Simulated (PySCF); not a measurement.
# C2H9NSi: NMR shifts, electronic excitations and K edges in gas and solvents

Aim: compute the NMR shifts, electronic excitations and K edges of C2H9NSi (`CN(C)[SiH3]`), and see what a dielectric continuum does where one was used.

Programs: PySCF 2.14.0, with density-fitted response routines of our own. Each step states its level of theory. These are calculated values for one molecule, in the gas phase or a continuum, unless marked as measured. Atoms are numbered from 0 throughout.

## (1) The starting structure

13 atoms, charge 0, multiplicity 1; geometry from: GFN2-xTB.

Bonds of the start (Å): C0–N1 1.44, N1–C2 1.44, N1–Si3 1.72, C0–H4 1.09, C0–H5 1.10, C0–H6 1.09, C2–H7 1.09, C2–H8 1.09, C2–H9 1.10, Si3–H10 1.47, Si3–H11 1.46, Si3–H12 1.46.

## (2) Optimising the geometry at PBE0-D3(BJ)/def2-SVP

Job settings and geometry (Å):

```
{"job": {"xc": "PBE0", "basis": "def2-SVP", "d3": "d3bj", "grid": 1, "kind": "geom"}, "charge": 0, "multiplicity": 1}
C     -0.370657     1.360522     0.457868
N     -0.024886     0.085866    -0.117056
C     -1.183536    -0.741000    -0.337760
Si     1.536855    -0.600119     0.099633
H     -1.088891     1.876217    -0.187042
H     -0.825532     1.253652     1.451294
H      0.520074     1.976398     0.551451
H     -1.897603    -0.214979    -0.979051
H     -0.887899    -1.665260    -0.827490
H     -1.693841    -0.992475     0.601264
H      1.800107    -1.203257     1.419572
H      1.640621    -1.640955    -0.922138
H      2.470801     0.505876    -0.106866
```

What it wrote:

```text
step   0  E = -425.39398752  max force = 0.011467
step   1  E = -425.39669234  max force = 0.002310
step   2  E = -425.39675809  max force = 0.000973
step   3  E = -425.39675636  max force = 0.001509
step   4  E = -425.39676762  max force = 0.000243
optimisation converged
```

It took 20 s on 1 thread, shared host.

Step by step:

```tsv
step	energy from step 0 (eV)	largest force component (eV/Å)
0	0.0000	0.5897
1	-0.0736	0.1188
2	-0.0754	0.0500
3	-0.0753	0.0776
4	-0.0757	0.0125
```

Close pairs (by a distance rule), those that changed most:

```tsv
bond	before (Å)	after (Å)	change (Å)
Si3–H12	1.462	1.495	+0.032
Si3–H11	1.462	1.494	+0.032
Si3–H10	1.475	1.505	+0.030
N1–Si3	1.719	1.735	+0.016
C0–H6	1.087	1.101	+0.014
C2–H8	1.087	1.101	+0.014
C0–H5	1.098	1.110	+0.012
C2–H9	1.098	1.110	+0.012
```

The final coordinates are the input of the step that follows.

```tsv
at the end point	value
point group (found at 0.08 Å tolerance)	Cs
rotational constants (GHz, main isotopes)	8.414, 4.410, 3.123
dipole moment (D)	0.95
```

## (3) Nuclear shieldings: PBE0/pcSseg-1 in benzene

Job settings and geometry (Å):

```
{"job": {"kind": "nmr", "xc": "PBE0", "basis": "pcSseg-1", "solvent": "benzene", "pop": true}, "charge": 0, "multiplicity": 1}
C     -0.215433     1.346858     0.577744
N      0.103226     0.060790     0.012117
C     -1.042337    -0.776983    -0.234519
Si     1.691706    -0.619097     0.174580
H     -0.925083     1.894216    -0.070443
H     -0.678348     1.278775     1.584103
H      0.689637     1.966821     0.669625
H     -1.765259    -0.265651    -0.897260
H     -0.741522    -1.710149    -0.735076
H     -1.587769    -1.054289     0.691388
H      1.996816    -1.245957     1.508430
H      1.844491    -1.686342    -0.860359
H      2.686256     0.476409    -0.036266
```

With the program's defaults for keys left out, this is: GIAO PBE0/pcSseg-1 NMR shielding, non-relativistic, IEF-PCM benzene.

What it wrote:

```text
coarse grid: 10440 points
cycle   1  E = -425.5066471701  dE =  7.998e-02  |g| = 3.026e-01  |ddm| = 2.969e+00
cycle   2  E = -425.4914228893  dE =  1.522e-02  |g| = 4.038e-01  |ddm| = 7.107e-01
cycle   3  E = -425.5289564331  dE = -3.753e-02  |g| = 5.094e-02  |ddm| = 4.327e-01
cycle   4  E = -425.5293922106  dE = -4.358e-04  |g| = 1.852e-02  |ddm| = 4.322e-02
cycle   5  E = -425.5294645663  dE = -7.236e-05  |g| = 3.800e-03  |ddm| = 1.352e-02
cycle   6  E = -425.5294675548  dE = -2.988e-06  |g| = 2.982e-04  |ddm| = 3.057e-03
final grid: 93688 points
cycle   7  E = -425.5507914917  dE = -1.380e-05  |g| = 6.446e-03  |ddm| = 1.608e-02
cycle   8  E = -425.5507852292  dE =  6.263e-06  |g| = 8.227e-03  |ddm| = 1.309e-02
cycle   9  E = -425.5508018364  dE = -1.661e-05  |g| = 9.641e-04  |ddm| = 7.723e-03
cycle  10  E = -425.5508020169  dE = -1.805e-07  |g| = 1.340e-04  |ddm| = 7.217e-04
cycle  11  E = -425.5508020203  dE = -3.403e-09  |g| = 2.250e-05  |ddm| = 1.048e-04
cycle  12  E = -425.5508020204  dE = -1.048e-10  |g| = 5.101e-06  |ddm| = 3.627e-05
converged SCF energy = -425.5508020204

GIAO shielding tensors (ppm)
atom      isotropic    diamagn.    paramagn.     s11        s22        s33       span
  0 C      143.944     244.145    -100.201    121.161    125.783    184.889     63.728
  1 N      258.865     325.800     -66.936    223.969    268.383    284.242     60.273
  2 C      143.941     244.642    -100.701    121.174    125.774    184.874     63.699
  3 Si     394.289     880.055    -485.765    334.920    361.974    485.975    151.054
  4 H       28.865      29.163      -0.298     24.656     26.392     35.547     10.891
  5 H       28.889      28.910      -0.021     24.707     26.512     35.450     10.743
  6 H       28.544      29.563      -1.019     24.024     26.993     34.615     10.591
  7 H       28.864      29.398      -0.534     24.651     26.393     35.547     10.896
  8 H       28.544      29.879      -1.335     24.023     26.994     34.614     10.591
  9 H       28.889      29.168      -0.278     24.707     26.511     35.450     10.744
 10 H       26.636      28.914      -2.278     23.269     24.437     32.203      8.934
 11 H       26.708      29.532      -2.825     23.484     25.147     31.492      8.008
 12 H       26.706      29.486      -2.780     23.482     25.145     31.493      8.011
```

Run time: 12 s. Hardware: 1 thread, shared host.

The references, computed at this level on geometries of the same kind, shield at (ppm): 1H TMS 31.25, 13C TMS 184.9, 29Si TMS 351.9, 15N NH3 267.0. Their shielding less the atom's gives the shift. The references are single molecules in the same continuum, so shifts against H2O, NH3, PH3, H3PO4 or CFCl3 are not on the usual liquid scales and can be off by tens of ppm. Atoms listed in one row are averaged.

```tsv
atoms	environment	σ (ppm)	δ (ppm)
C0, C2	methyl carbon bonded to N	143.9	40.9
H10, H11, H12	hydrogen on a silicon bonded to N	26.68	4.57
H4, H5, H6, H7, H8, H9	hydrogen on a methyl carbon bonded to N	28.77	2.49
N1	nitrogen bonded to 2 C, Si	258.9	8.2
Si3	silicon bonded to N, 3 H	394.3	-42.4
```

The run also stored atomic charges by several schemes (e):

```tsv
atoms	Mulliken	IAO	Hirshfeld	ESP fit
C0, C2	-0.08	-0.29	-0.07	-0.42
N1	-0.79	-0.50	-0.18	-0.16
Si3	0.62	0.72	0.34	0.42
```

Mayer bond orders: C0–N1 0.96, N1–C2 0.96, N1–Si3 0.98.

## (4) Shielding tensors: PBE0/pcSseg-1 in chloroform

The job, as its differences from that of step 3:

```diff
@@ -1,2 +1,2 @@
-{"job": {"kind": "nmr", "xc": "PBE0", "basis": "pcSseg-1", "solvent": "benzene", "pop": true}, "charge": 0, "multiplicity": 1}
+{"job": {"kind": "nmr", "xc": "PBE0", "basis": "pcSseg-1", "solvent": "chloroform", "pop": false}, "charge": 0, "multiplicity": 1}
 C     -0.215433     1.346858     0.577744
```

Level: GIAO PBE0/pcSseg-1 NMR shielding, non-relativistic, IEF-PCM chloroform.

What it wrote:

```text
coarse grid: 10440 points
cycle   1  E = -425.5074295745  dE =  7.930e-02  |g| = 3.008e-01  |ddm| = 2.969e+00
cycle   2  E = -425.4931161025  dE =  1.431e-02  |g| = 3.979e-01  |ddm| = 7.012e-01
cycle   3  E = -425.5294598510  dE = -3.634e-02  |g| = 5.027e-02  |ddm| = 4.225e-01
cycle   4  E = -425.5298823159  dE = -4.225e-04  |g| = 1.846e-02  |ddm| = 4.274e-02
cycle   5  E = -425.5299543259  dE = -7.201e-05  |g| = 3.670e-03  |ddm| = 1.340e-02
cycle   6  E = -425.5299571150  dE = -2.789e-06  |g| = 2.697e-04  |ddm| = 3.001e-03
final grid: 93688 points
cycle   7  E = -425.5512765798  dE = -1.391e-05  |g| = 6.411e-03  |ddm| = 1.607e-02
cycle   8  E = -425.5512706832  dE =  5.897e-06  |g| = 8.115e-03  |ddm| = 1.293e-02
cycle   9  E = -425.5512868274  dE = -1.614e-05  |g| = 9.470e-04  |ddm| = 7.553e-03
cycle  10  E = -425.5512870010  dE = -1.735e-07  |g| = 1.340e-04  |ddm| = 7.087e-04
cycle  11  E = -425.5512870044  dE = -3.419e-09  |g| = 2.244e-05  |ddm| = 1.043e-04
cycle  12  E = -425.5512870045  dE = -1.072e-10  |g| = 4.857e-06  |ddm| = 3.721e-05
converged SCF energy = -425.5512870045

GIAO shielding tensors (ppm)
atom      isotropic    diamagn.    paramagn.     s11        s22        s33       span
  0 C      144.105     244.214    -100.109    121.320    125.900    185.096     63.776
  1 N      258.922     325.848     -66.926    223.971    268.536    284.259     60.288
  2 C      144.100     244.712    -100.613    121.332    125.889    185.078     63.745
  3 Si     394.502     880.055    -485.553    335.116    362.179    486.212    151.096
  4 H       28.845      29.144      -0.298     24.629     26.368     35.538     10.909
  5 H       28.868      28.890      -0.022     24.687     26.481     35.437     10.750
  6 H       28.520      29.532      -1.012     23.990     26.964     34.606     10.616
  7 H       28.844      29.380      -0.535     24.625     26.370     35.539     10.914
  8 H       28.520      29.850      -1.330     23.989     26.966     34.605     10.616
  9 H       28.868      29.149      -0.281     24.687     26.481     35.437     10.751
 10 H       26.658      28.958      -2.300     23.288     24.456     32.230      8.943
 11 H       26.712      29.553      -2.841     23.492     25.150     31.494      8.002
 12 H       26.711      29.507      -2.797     23.489     25.149     31.494      8.005
```

It took 10 s on 1 thread, shared host.

This run: δ C0 41.1, N1 8.9, Si3 -42.6, H10 4.55, H4 2.50 ppm (means over like atoms).

## (5) TDDFT and polarisability: PBE0/def2-SVPD

The job, as its differences from that of step 4:

```diff
@@ -1,2 +1,2 @@
-{"job": {"kind": "nmr", "xc": "PBE0", "basis": "pcSseg-1", "solvent": "chloroform", "pop": false}, "charge": 0, "multiplicity": 1}
+{"job": {"kind": "uv", "xc": "PBE0", "basis": "def2-SVPD", "dynamic": true, "nstates": 6, "ntriplets": 0}, "charge": 0, "multiplicity": 1}
 C     -0.215433     1.346858     0.577744
```

With the program's defaults for keys left out, this is: TDDFT PBE0/def2-SVPD, vertical, gas phase, core orbitals frozen in the response.

What it wrote:

```text
coarse grid: 10440 points
cycle   1  E = -425.3258899761  dE =  5.041e-02  |g| = 2.888e-01  |ddm| = 4.251e+00
cycle   2  E = -425.3094520205  dE =  1.644e-02  |g| = 3.969e-01  |ddm| = 8.721e-01
cycle   3  E = -425.3471252818  dE = -3.767e-02  |g| = 4.931e-02  |ddm| = 4.791e-01
cycle   4  E = -425.3475716126  dE = -4.463e-04  |g| = 1.896e-02  |ddm| = 6.417e-02
cycle   5  E = -425.3476519763  dE = -8.036e-05  |g| = 3.513e-03  |ddm| = 2.334e-02
cycle   6  E = -425.3476547637  dE = -2.787e-06  |g| = 4.695e-04  |ddm| = 6.577e-03
final grid: 93688 points
cycle   7  E = -425.3989325028  dE = -1.691e-05  |g| = 6.293e-03  |ddm| = 5.832e-02
cycle   8  E = -425.3989252220  dE =  7.281e-06  |g| = 8.308e-03  |ddm| = 1.661e-02
cycle   9  E = -425.3989425923  dE = -1.737e-05  |g| = 1.003e-03  |ddm| = 9.063e-03
cycle  10  E = -425.3989428053  dE = -2.130e-07  |g| = 1.096e-04  |ddm| = 1.034e-03
cycle  11  E = -425.3989428080  dE = -2.719e-09  |g| = 2.478e-05  |ddm| = 2.075e-04
cycle  12  E = -425.3989428082  dE = -1.695e-10  |g| = 5.982e-06  |ddm| = 6.787e-05
converged SCF energy = -425.3989428082

Static polarisability (au): isotropic 63.544, principal 56.283 63.951 70.398

Singlet excitations
state   eV       nm        f      main configurations
  1   5.4490    227.5   0.00874   H->L 0.96
  2   6.1559    201.4   0.04289   H->L+1 0.94
  3   6.3661    194.8   0.00116   H->L+2 0.96
  4   6.7847    182.7   0.00493   H->L+3 0.97
  5   6.9521    178.3   0.03448   H->L+4 0.97
  6   7.0278    176.4   0.00002   H->L+5 0.97
```

Wall time 16 s (1 thread, shared host).

Frontier orbitals and where they lie:

```tsv
orbital	eV	atoms
HOMO−3	-9.93	N1 28 %, Si3 15 %, C2 13 %
HOMO−2	-9.49	Si3 38 %, H10 25 %, H12 11 %
HOMO−1	-9.46	Si3 38 %, H11 24 %, H12 24 %
HOMO	-6.36	N1 53 %, C2 9 %, C0 8 %
LUMO	0.41	Si3 29 %, C0 13 %, C2 13 %
LUMO+1	0.91	Si3 46 %, H10 13 %, H12 12 %
LUMO+2	1.31	Si3 33 %, H10 10 %, C0 8 %
```

With each of the 6 states as a Gaussian band of 0.4 eV half-width at 1/e, the curve within the window shown has maxima at 201 nm (ε 1,800), 179 nm (ε 1,600) L/(mol cm). Beyond the last state computed it falls off for lack of states. The curve at chosen wavelengths:

nm, ε (L/mol/cm) and a bar:
```
      169        610 ##########
      172       1022 ################
      176       1487 ########################
      179       1618 ##########################
      183       1513 #########################
      186       1382 ######################
      190       1364 ######################
      193       1499 ########################
      197       1739 ############################
      200       1832 ##############################
      203       1786 #############################
      207       1529 #########################
      210       1263 ####################
      214        925 ###############
      217        732 ############
      221        566 #########
      224        490 ########
      227        436 #######
      231        372 ######
      234        321 #####
      238        250 ####
      241        198 ###
      245        136 ##
      248         98 #
      252         60 
      255         40
```

Ground-state properties from the same run:

```tsv
property	computed
dipole moment (D)	0.91
polarisability (Å³)	9.42
HOMO–LUMO gap (eV)	6.76
−ε(HOMO) (eV)	6.36
C6 with itself (au)	1572
```

[end of part 1 of 2]
